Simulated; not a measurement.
# C2H3BO: atomisation energy, by script

How much energy holds C2H3BO together? A script is to give an atomisation energy; the system is C2H3BO. SMILES: BC=C=O.

Program: an electronic-structure code through its Python package. Level of theory: Hartree-Fock/STO-3G. These are calculated values, not measurements.

## 1. Starting point

Bond lengths: B1–C2 1.493 Å, C2–C3 1.290 Å, C3–O4 1.248 Å, B1–H5 1.232 Å, B1–H6 1.204 Å, C2–H7 1.100 Å. Angles: B1–C2–C3 119.0°, B1–C2–H7 120.8°, C3–C2–H7 120.1°, C2–B1–H5 121.2°, C2–B1–H6 124.7°, H5–B1–H6 114.1°, C2–C3–O4 173.7°.

No structure file is read: the coordinates are typed or built in the script.

## 2. The script

c2h3bo_tae.py reads:

```python
"""Energy to split C2H3BO into its atoms."""

from collections import Counter
from dataclasses import dataclass

import dft as az


@dataclass(frozen=True)
class Settings:
    basis_set: str = "STO-3G"
    functional: str = "HF"


cfg = Settings()


def energy(molecule, charge=0, unpaired=0):
    calc = (
        molecule.calculation()
        .basis(gaussian=cfg.basis_set)
        .functional(cfg.functional)
        .scf(lower_state_search="light")
    )
    if charge:
        calc = calc.charge(charge)
    if unpaired:
        calc = calc.spin("collinear", total=unpaired)
    report = calc.run(threads=1).report
    if report["published_state_doubts"]:
        print("  doubts:", report["published_state_doubts"])
    return report["free_energy_ev"]

GEOMETRY = """
B    -0.64450    0.82070   -0.19580
C     0.48310   -0.15340   -0.29340
C     0.52620   -1.14590    0.53000
O     0.70190   -2.08340    1.33430
H    -0.74700    1.75850   -0.98810
H    -1.53460    0.76070    0.61290
H     1.27600   -0.02520   -1.04560
"""

mol = az.Crystal.molecule()
for line in GEOMETRY.strip().splitlines():
    symbol, *xyz = line.split()
    mol = mol.atom(symbol, [float(v) for v in xyz])

# Hund ground states
unpaired = {"B": 1, "C": 2, "O": 2, "H": 1}
counts = Counter(site.symbol for site in mol.cartesian_sites)
atom_energy = {s: energy(az.Crystal.molecule().atom(s, (0, 0, 0)), 0, unpaired[s]) for s in counts}
whole = energy(mol, 0, 0)
for s, e in atom_energy.items():
    print(f"{s:2s} x{counts[s]}  {e:14.5f} eV")
print(f"C2H3BO: {whole:.5f} eV")
split = sum(counts[s] * e for s, e in atom_energy.items()) - whole
print(f"atomisation energy (no zero-point term): {96.485332 * split:.1f} kJ/mol, {split / sum(counts.values()):.3f} eV an atom")
```

## 3. Launch

The run is started by

```console
> python c2h3bo_tae.py
```

**Question.** What does it cost to take this molecule apart into atoms?

The runs gave:

| quantity | value |
| --- | --- |
| atomisation energy, no zero point | 2451.6 kJ/mol |
| runs compared | 5 |

In words: Zero-point motion and spin-orbit terms of the atoms are left out, and both would lower it. 2451.6 kJ/mol from the electronic energies, without the zero-point term. The settings weren't tested for convergence. The geometry is a force-field or estimated start, not a minimum of this method, and the basis set is short of its limit. All parts are taken at fixed geometry, without zero-point energy. Hartree-Fock leaves correlation out, so bond, atomisation and ionisation energies come out well too low.

Time and hardware: 5 of the runs behind this took 0.01 to 0.4 s of wall time each (median 0.01 s), on one thread of Arm Neoverse V2. The hosts were shared, and the program was a development build.
